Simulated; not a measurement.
# Rb2TeO3: a trial structure relaxed

Aim: relax Rb2TeO3 from this start, Li3LaBi2 type (P-3m1, No. 164), and see where it ends.

Computed with an electronic-structure code (DFT PBE, scalar-relativistic, plane waves, PAW, unless a step's input says otherwise).

### Step 1. The structure to begin with

It takes space group P-3m1 (No. 164, trigonal). Conventional cell: a = 4.675 Å, b = 4.675 Å, c = 7.502 Å, α = 90.00°, β = 90.00°, γ = 120.00°. Rb (site symmetry 3m) has 7 O at 2.80 to 3.26 Å and 3 Te at 3.31 Å in its first shell of neighbours. Around Te (site symmetry -3m) lie 6 Rb at 3.31 Å. Around O (site symmetry 3m) lie 4 Rb at 2.80 to 2.93 Å. Around O (site symmetry -3m) lie 6 O at 2.91 Å and 6 Rb at 3.26 Å.

Structure file:

```cif
data_structure
_symmetry_space_group_name_H-M 'P-3m1'
_symmetry_Int_Tables_number 164
_cell_length_a 4.6752
_cell_length_b 4.6752
_cell_length_c 7.5017
_cell_angle_alpha 90.000
_cell_angle_beta 90.000
_cell_angle_gamma 120.000
_cell_volume 142.00
loop_
_atom_site_label
_atom_site_type_symbol
_atom_site_symmetry_multiplicity
_atom_site_Wyckoff_symbol
_atom_site_fract_x
_atom_site_fract_y
_atom_site_fract_z
_atom_site_occupancy
Rb1 Rb 2 d 0.33333 0.66667 0.25575 1
Te1 Te 1 a 0.00000 0.00000 0.00000 1
O1 O 2 d 0.33333 0.66667 0.64600 1
O2 O 1 b 0.00000 0.00000 0.50000 1
```

### Step 2. Quick check of gap, pressure and forces

File input.yaml:

```yaml
crystal:
  lattice:
    - [4.6752172407, 0.0, 0.0]
    - [-2.3376086203, 4.0488568986, 0.0]
    - [0.0, 0.0, 7.5017265052]
  atoms:
    - { symbol: Rb, position: [0.3333333333, 0.6666666667, 0.25575] }
    - { symbol: Rb, position: [0.6666666667, 0.3333333333, 0.74425] }
    - { symbol: Te, position: [0.0, 0.0, 0.0] }
    - { symbol: O, position: [0.3333333333, 0.6666666667, 0.646] }
    - { symbol: O, position: [0.6666666667, 0.3333333333, 0.354] }
    - { symbol: O, position: [0.0, 0.0, 0.5] }
basis:
  ecutwfc: 420
kpoints:
  mp_grid: { grid: [6, 6, 4] }
hamiltonian:
  xc: pbe
scf:
  occupations: { method: gaussian, width: 0.1 }
  lower_state_search: "off"
output:
  forces: true
  stress: true
  eigenvalues: true
```

On the command line:

```sh
$ dft run input.yaml --threads 1 --pin off --max-ram 2560MiB --backend cpu --events-out ev --progress --plain --runs-dir out
```

Standard output, shortened:

```text
Warning: RAYON_NUM_THREADS=1 ignored (pool sized by the plan → 1); use --threads N
[...]
Pseudopotentials: kind: paw
Pseudopotential: Rb, paw, valence charge 9, recommended cutoff 420 eV (normal), Rb.paw
Pseudopotential: Te, paw, valence charge 16, recommended cutoff 420 eV (normal), Te.paw
Pseudopotential: O, paw, valence charge 6, recommended cutoff 420 eV (normal), O.paw
Functional definition: PBE
[...]
Crystal: 6 atoms, lattice volume = 142.002 Å³
Basis set: ecut = 420 eV, 2791 PW (Γ), exchange–correlation on 64×64×108 points (8 copies of the dense FFT grid, shifted against one another)
Bands: 32, of which v1, the nominal top of the filled ones, is band 26 counted from 1 (25 counted from 0)
Symmetry: 12 space group operations
[...]
SCF converged after 8 iterations
Free energy (F): -15205.297566 eV
[...]
E sigma→0 (E₀):  -15205.251073 eV
Entropy (-TS):   -0.092986 eV (-15.498 meV/atom)
Fermi energy:    3.387942 eV
[...]
--- Forces (eV/Å), atoms counted from 1 ---
  atom   1  Rb    -0.00000000     0.00000000     1.49298705
  atom   2  Rb     0.00000000    -0.00000000    -1.49298705
  atom   3  Te     0.00000000     0.00000000     0.00000000
  atom   4  O     -0.00000000     0.00000000     0.27456401
  atom   5  O      0.00000000    -0.00000000    -0.27456401
  atom   6  O      0.00000000     0.00000000     0.00000000
[...]
--- Stress (GPa, compression-positive) ---
        1.341578      -0.000000      -0.000000
       -0.000000       1.341578       0.000000
       -0.000000       0.000000      -1.289795
  P = ⅓ Tr σ = 0.4645 GPa (4.645 kbar)
--- Band table (eV; the first three rows and the last of 24) ---
[...]
```

Wall time 5.7 s (1 thread of Arm Neoverse V2, shared host); peak memory 0.4 GiB.

Read-out: pressure 0.5 GPa, largest force 1.49 eV/Å, gap on this mesh none (metal). With stress or forces this large, a rough relaxation on a coarse mesh goes ahead of the careful one.

(Continued in part 2 of 3.)
